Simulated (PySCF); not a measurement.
# C2H5FO2Si: a tour of settings

Aim: see how C2H5FO2Si (`O[SiH2]O/C=C/F`) answers to the choice of functional, basis, grid and SCF options.

The runs use PySCF 2.14.0, with density-fitted response routines of our own; the level of theory stands in each step. All values are computed, except where a source is named. Atoms count from 0, in the outputs and in this text.

## 1. The molecule as given

11 atoms, charge 0, multiplicity 1; geometry from: GFN2-xTB.

Bonds of the start (Å): O0–Si1 1.62, Si1–O2 1.64, O2–C3 1.34, C3–C4 1.32, C4–F5 1.35, O0–H6 0.95, Si1–H7 1.45, Si1–H8 1.45, C3–H9 1.08, C4–H10 1.08.

## 2. NMR shieldings: PBE0/pcSseg-1

The job: settings as JSON, then the geometry in Å.

```
{"job": {"kind": "nmr", "xc": "PBE0", "basis": "pcSseg-1"}, "charge": 0, "multiplicity": 1}
O     -2.013763     1.348105     0.215344
Si    -1.669830    -0.176670    -0.213425
O     -0.116585    -0.389123    -0.698410
C      1.042742    -0.197106    -0.052564
C      2.209117    -0.406624    -0.643458
F      3.360265    -0.197990     0.024976
H     -1.891725     2.100344    -0.358856
H     -2.308102    -0.608678    -1.442925
H     -1.965203    -0.868951     1.028644
H      0.998289     0.143926     0.974358
H      2.360221    -0.744562    -1.655550
```

Method: GIAO PBE0/pcSseg-1 NMR shielding, non-relativistic, gas phase.

Run with:

```
$ OMP_NUM_THREADS=1 python probes_run.py task.json out
```

This one command runs all jobs of the session in turn.

The program printed:

```text
coarse grid: 10160 points
cycle   1  E = -618.3167022098  dE =  9.017e-01  |g| = 9.325e-01  |ddm| = 3.025e+00
cycle   2  E = -618.1353384188  dE =  1.814e-01  |g| = 1.371e+00  |ddm| = 1.619e+00
cycle   3  E = -618.4607125535  dE = -3.254e-01  |g| = 9.461e-02  |ddm| = 1.105e+00
cycle   4  E = -618.4619945815  dE = -1.282e-03  |g| = 5.617e-02  |ddm| = 1.187e-01
cycle   5  E = -618.4626439718  dE = -6.494e-04  |g| = 1.439e-02  |ddm| = 5.314e-02
cycle   6  E = -618.4626865222  dE = -4.255e-05  |g| = 4.136e-03  |ddm| = 1.320e-02
cycle   7  E = -618.4626896613  dE = -3.139e-06  |g| = 9.992e-04  |ddm| = 3.425e-03
final grid: 95224 points
cycle   8  E = -618.5241184406  dE = -2.050e-05  |g| = 9.228e-03  |ddm| = 1.616e-02
cycle   9  E = -618.5241010917  dE =  1.735e-05  |g| = 1.361e-02  |ddm| = 1.391e-02
cycle  10  E = -618.5241331592  dE = -3.207e-05  |g| = 8.858e-04  |ddm| = 8.658e-03
cycle  11  E = -618.5241333173  dE = -1.581e-07  |g| = 3.471e-04  |ddm| = 9.201e-04
cycle  12  E = -618.5241333409  dE = -2.361e-08  |g| = 1.016e-04  |ddm| = 3.209e-04
cycle  13  E = -618.5241333428  dE = -1.976e-09  |g| = 1.516e-05  |ddm| = 8.379e-05
cycle  14  E = -618.5241333429  dE = -3.911e-11  |g| = 5.322e-06  |ddm| = 1.627e-05
converged SCF energy = -618.5241333429

GIAO shielding tensors (ppm)
atom      isotropic    diamagn.    paramagn.     s11        s22        s33       span
  0 O      282.815     388.977    -106.161    241.209    291.678    315.559     74.349
  1 Si     383.814     879.729    -495.916    378.813    382.901    389.727     10.914
  2 O      232.540     398.296    -165.756    167.340    196.876    333.404    166.064
  3 C       48.681     253.930    -205.249    -41.890     74.828    113.105    154.995
  4 C       32.618     249.850    -217.232    -48.412     64.758     81.509    129.921
  5 F      359.544     469.046    -109.501    298.036    355.939    424.658    126.621
  6 H       29.513      31.555      -2.042     22.056     24.315     42.168     20.112
  7 H       26.993      29.394      -2.401     22.925     25.386     32.668      9.743
  8 H       26.993      29.576      -2.583     23.516     25.186     32.277      8.760
  9 H       24.373      31.654      -7.281     21.996     22.228     28.894      6.898
 10 H       24.270      29.728      -5.459     22.444     22.695     27.669      5.225
```

Wall time 5.7 s (1 thread of AMD EPYC 9R45, shared host); peak memory 0.63 GiB.

Shifts follow as δ = σ(reference) − σ, with reference shieldings (ppm) from runs at the same level and on the same kind of geometry: 1H TMS 31.72, 13C TMS 186.9, 29Si TMS 349.2, 19F CFCl3 170.9, 17O H2O 336.1. The references are single molecules in the gas phase, so shifts against H2O, NH3, PH3, H3PO4 or CFCl3 are not on the usual liquid scales and can be off by tens of ppm. Atoms listed in one row are averaged.

```tsv
atoms	environment	σ (ppm)	δ (ppm)	δ scaled to CDCl3
C4	β carbon of an enol-ether or enamine type C=C bonded to F	32.6	154.3	148.7
C3	alkene carbon bearing oxygen	48.7	138.2	133.0
H10	hydrogen on a β carbon of an enol-ether or enamine type C=C bonded to F	24.27	7.45	7.13
H9	hydrogen on an alkene carbon bearing oxygen	24.37	7.34	7.03
H7, H8	hydrogen on a silicon bonded to 2 O	26.99	4.72	–
H6	hydrogen on an oxygen bonded to Si	29.51	2.20	–
O2	oxygen bonded to C, Si	232.5	103.5	–
O0	oxygen bonded to Si, H	282.8	53.3	–
Si1	silicon bonded to 2 O, 2 H	383.8	-34.7	–
F5	vinylic fluorine	359.5	-188.6	–
```

The scaled column applies a straight-line fit of computed shieldings to shifts measured in CDCl3; 19F shifts take a fit of their own (root-mean-square error 0.16 ppm for H, 1.9 ppm for C).

Charges from the same density, by scheme (e):

```tsv
atoms	Mulliken	IAO	Hirshfeld	ESP fit
O0	-0.55	-0.79	-0.31	-0.71
Si1	0.99	1.21	0.46	0.81
O2	-0.59	-0.59	-0.20	-0.38
C3	0.08	0.00	0.00	-0.08
C4	0.19	0.09	0.01	-0.06
F5	-0.29	-0.27	-0.10	-0.16
```

Mayer bond orders: O0–Si1 1.07, Si1–O2 0.92, O2–C3 0.96, C3–C4 1.85, C4–F5 0.93.

## 3. Ultraviolet spectrum: PBE0/def2-SVPD

Same as in step 2 but for these lines:

```diff
@@ -1,2 +1,2 @@
-{"job": {"kind": "nmr", "xc": "PBE0", "basis": "pcSseg-1"}, "charge": 0, "multiplicity": 1}
+{"job": {"kind": "uv", "xc": "PBE0", "basis": "def2-SVPD", "nstates": 6, "ntriplets": 2}, "charge": 0, "multiplicity": 1}
 O     -2.013763     1.348105     0.215344
```

Method: TDDFT PBE0/def2-SVPD, vertical, gas phase, core orbitals frozen in the response.

The program printed:

```text
coarse grid: 10160 points
cycle   1  E = -618.0220451572  dE =  8.589e-01  |g| = 8.698e-01  |ddm| = 4.602e+00
cycle   2  E = -617.8276692613  dE =  1.944e-01  |g| = 1.331e+00  |ddm| = 2.056e+00
cycle   3  E = -618.1575907847  dE = -3.299e-01  |g| = 8.932e-02  |ddm| = 1.210e+00
cycle   4  E = -618.1587618178  dE = -1.171e-03  |g| = 5.556e-02  |ddm| = 1.843e-01
cycle   5  E = -618.1594356370  dE = -6.738e-04  |g| = 1.304e-02  |ddm| = 7.258e-02
cycle   6  E = -618.1594708891  dE = -3.525e-05  |g| = 4.435e-03  |ddm| = 1.885e-02
cycle   7  E = -618.1594746820  dE = -3.793e-06  |g| = 1.138e-03  |ddm| = 5.010e-03
final grid: 95224 points
cycle   8  E = -618.2508531104  dE = -1.846e-05  |g| = 8.425e-03  |ddm| = 6.132e-02
cycle   9  E = -618.2508368078  dE =  1.630e-05  |g| = 1.266e-02  |ddm| = 1.865e-02
cycle  10  E = -618.2508665172  dE = -2.971e-05  |g| = 6.780e-04  |ddm| = 1.117e-02
cycle  11  E = -618.2508666176  dE = -1.003e-07  |g| = 2.753e-04  |ddm| = 1.042e-03
cycle  12  E = -618.2508666335  dE = -1.591e-08  |g| = 9.398e-05  |ddm| = 3.740e-04
cycle  13  E = -618.2508666353  dE = -1.847e-09  |g| = 1.638e-05  |ddm| = 1.160e-04
cycle  14  E = -618.2508666354  dE = -4.684e-11  |g| = 7.250e-06  |ddm| = 3.298e-05
converged SCF energy = -618.2508666354

Static polarisability (au): isotropic 58.981, principal 47.400 52.393 77.148

Singlet excitations
state   eV       nm        f      main configurations
  1   5.9050    210.0   0.04888   H->L 0.90
  2   6.4086    193.5   0.01053   H->L+2 0.75, H->L+1 0.12
  3   6.7342    184.1   0.08419   H->L+3 0.57, H->L+1 0.17, H->L+4 0.15
  4   6.8514    181.0   0.24294   H->L+1 0.64, H->L+3 0.15, H->L+4 0.08
  5   7.2965    169.9   0.01920   H->L+4 0.45, H->L+5 0.26, H->L+3 0.20
  6   7.3375    169.0   0.00706   H->L+5 0.40, H->L+6 0.27, H->L+4 0.24

Triplet excitations (Tamm-Dancoff, eV): 4.1140 5.8352
```

It took 7.7 s on 1 thread of AMD EPYC 9R45, shared host; peak memory 0.72 GiB.

Frontier orbitals and where they lie:

```tsv
orbital	eV	atoms
HOMO−3	-10.64	O0 35 %, F5 20 %, C4 11 %
HOMO−2	-9.75	O0 44 %, O2 24 %, Si1 9 %
HOMO−1	-9.20	O2 22 %, Si1 21 %, O0 17 %
HOMO	-6.88	C4 30 %, C3 26 %, O2 21 %
LUMO	-0.04	Si1 27 %, O0 22 %, H6 12 %
LUMO+1	0.43	C4 24 %, C3 24 %, O0 11 %
LUMO+2	0.71	Si1 30 %, H8 14 %, O0 13 %
```

With each of the 6 states as a Gaussian band of 0.4 eV half-width at 1/e, the curve within the window shown has maxima at 181 nm (ε 13,000) L/(mol cm). Beyond the last state computed it falls off for lack of states. The curve at chosen wavelengths:

nm, ε (L/mol/cm) and a bar:
```
      162        766 #
      165       1649 ###
      168       3212 #######
      171       5636 ############
      173       7643 #################
      176      10701 ########################
      179      12884 #############################
      182      13383 ##############################
      185      12121 ###########################
      188       9734 ######################
      190       7959 ##################
      193       5574 ############
      196       3862 ########
      199       2873 ######
      202       2427 #####
      205       2275 #####
      207       2229 #####
      210       2133 ####
      213       1948 ####
      216       1673 ###
      219       1345 ###
      222       1015 ##
      224        813 #
      227        556 #
      230        361 
      233        223
```

Further results of this job:

```tsv
property	computed
dipole moment (D)	1.89
polarisability (Å³)	8.74
HOMO–LUMO gap (eV)	6.84
−ε(HOMO) (eV)	6.88
```

## 4. Shielding tensors: KT3/Sadlej pVTZ

Same as in step 3 but for these lines:

```diff
@@ -1,2 +1,2 @@
-{"job": {"kind": "uv", "xc": "PBE0", "basis": "def2-SVPD", "nstates": 6, "ntriplets": 2}, "charge": 0, "multiplicity": 1}
+{"job": {"kind": "nmr", "xc": "KT3", "basis": "Sadlej pVTZ", "pop": false, "scf": {"conv": 1e-11}}, "charge": 0, "multiplicity": 1}
 O     -2.013763     1.348105     0.215344
```

With the program's defaults for keys left out, this is: GIAO KT3/Sadlej pVTZ NMR shielding, non-relativistic, gas phase.

The program printed:

```text
final grid: 95224 points
cycle   1  E = -625.5964183882  dE =  9.566e-01  |g| = 1.165e+00  |ddm| = 1.515e+01
cycle   2  E = -624.5440156115  dE =  1.052e+00  |g| = 2.509e+00  |ddm| = 7.343e+00
cycle   3  E = -625.8406640781  dE = -1.297e+00  |g| = 2.277e-01  |ddm| = 5.024e+00
cycle   4  E = -625.8446974995  dE = -4.033e-03  |g| = 2.027e-01  |ddm| = 9.776e-01
cycle   5  E = -625.8541782269  dE = -9.481e-03  |g| = 6.198e-02  |ddm| = 3.403e-01
cycle   6  E = -625.8550987389  dE = -9.205e-04  |g| = 1.877e-02  |ddm| = 1.379e-01
cycle   7  E = -625.8551662442  dE = -6.751e-05  |g| = 6.669e-03  |ddm| = 4.368e-02
cycle   8  E = -625.8551752979  dE = -9.054e-06  |g| = 1.163e-03  |ddm| = 1.677e-02
cycle   9  E = -625.8551755999  dE = -3.021e-07  |g| = 3.053e-04  |ddm| = 4.081e-03
cycle  10  E = -625.8551756130  dE = -1.301e-08  |g| = 1.753e-04  |ddm| = 7.401e-04
cycle  11  E = -625.8551756188  dE = -5.843e-09  |g| = 6.501e-05  |ddm| = 5.033e-04
cycle  12  E = -625.8551756198  dE = -9.666e-10  |g| = 5.354e-06  |ddm| = 2.219e-04
cycle  13  E = -625.8551756198  dE = -6.708e-12  |g| = 1.625e-06  |ddm| = 2.400e-05
converged SCF energy = -625.8551756198

GIAO shielding tensors (ppm)
atom      isotropic    diamagn.    paramagn.     s11        s22        s33       span
  0 O      285.198     310.440     -25.242    247.284    290.249    318.062     70.778
  1 Si     398.766     921.453    -522.688    392.358    399.650    404.288     11.930
  2 O      236.668     279.191     -42.524    187.641    205.832    316.530    128.888
  3 C       68.333     197.835    -129.501     -2.252     82.706    124.547    126.799
  4 C       53.189     267.147    -213.958     -9.542     77.761     91.347    100.889
  5 F      363.909     448.419     -84.510    315.009    366.129    410.588     95.579
  6 H       30.244      27.582       2.662     23.429     25.356     41.945     18.516
  7 H       26.886      32.979      -6.093     22.703     25.243     32.713     10.010
  8 H       26.945      35.352      -8.407     23.526     25.138     32.172      8.645
  9 H       24.678      40.685     -16.007     21.861     23.352     28.819      6.958
 10 H       24.601      42.415     -17.814     22.144     24.257     27.402      5.258
```

Run time: 20 s. Hardware: 1 thread of AMD EPYC 9R45, shared host; peak memory 0.59 GiB.

This run: δ C4 144.5, C3 129.4, O2 97.7, O0 49.2, H10 7.62, H9 7.54 ppm.

## 5. Excited states and response: KT2/ANO-RCC-VDZP

Same as in step 4 but for these lines:

```diff
@@ -1,2 +1,2 @@
-{"job": {"kind": "nmr", "xc": "KT3", "basis": "Sadlej pVTZ", "pop": false, "scf": {"conv": 1e-11}}, "charge": 0, "multiplicity": 1}
+{"job": {"kind": "uv", "xc": "KT2", "basis": "ANO-RCC-VDZP", "nstates": 1, "ntriplets": 2, "tda": false}, "charge": 0, "multiplicity": 1}
 O     -2.013763     1.348105     0.215344
```

Method: TDDFT KT2/ANO-RCC-VDZP, vertical, gas phase, core orbitals frozen in the response.

The program printed:

```text
coarse grid: 10160 points
cycle   1  E = -626.1052828399  dE =  9.858e-01  |g| = 1.127e+00  |ddm| = 4.556e+00
cycle   2  E = -625.1719700357  dE =  9.333e-01  |g| = 2.392e+00  |ddm| = 2.818e+00
cycle   3  E = -626.3468801214  dE = -1.175e+00  |g| = 1.812e-01  |ddm| = 2.280e+00
cycle   4  E = -626.3492437146  dE = -2.364e-03  |g| = 1.637e-01  |ddm| = 4.278e-01
cycle   5  E = -626.3556336697  dE = -6.390e-03  |g| = 4.995e-02  |ddm| = 2.440e-01
cycle   6  E = -626.3562393989  dE = -6.057e-04  |g| = 1.485e-02  |ddm| = 6.489e-02
cycle   7  E = -626.3562812607  dE = -4.186e-05  |g| = 5.327e-03  |ddm| = 1.533e-02
cycle   8  E = -626.3562870636  dE = -5.803e-06  |g| = 1.006e-03  |ddm| = 4.964e-03
final grid: 95224 points
cycle   9  E = -626.3814519216  dE = -1.743e-05  |g| = 2.649e-02  |ddm| = 6.434e-02
cycle  10  E = -626.3809826156  dE =  4.693e-04  |g| = 5.546e-02  |ddm| = 6.173e-02
cycle  11  E = -626.3815765133  dE = -5.939e-04  |g| = 5.805e-03  |ddm| = 4.774e-02
cycle  12  E = -626.3815856567  dE = -9.143e-06  |g| = 8.078e-04  |ddm| = 7.737e-03
cycle  13  E = -626.3815857872  dE = -1.305e-07  |g| = 2.657e-04  |ddm| = 9.092e-04
cycle  14  E = -626.3815858034  dE = -1.617e-08  |g| = 7.654e-05  |ddm| = 3.169e-04
cycle  15  E = -626.3815858045  dE = -1.136e-09  |g| = 3.368e-05  |ddm| = 9.902e-05
cycle  16  E = -626.3815858047  dE = -2.366e-10  |g| = 3.406e-06  |ddm| = 2.937e-05
converged SCF energy = -626.3815858047

Static polarisability (au): isotropic 55.218, principal 40.893 48.419 76.342

Singlet excitations
state   eV       nm        f      main configurations
  1   4.8752    254.3   0.03238   H->L 0.92

Triplet excitations (Tamm-Dancoff, eV): 4.1874 4.8275
```

Run time: 22 s. Hardware: 1 thread of AMD EPYC 9R45, shared host; peak memory 0.49 GiB.

This run: HOMO -5.52 eV, LUMO -0.76 eV; lowest singlet 4.88 eV.

[end of part 1 of 2]
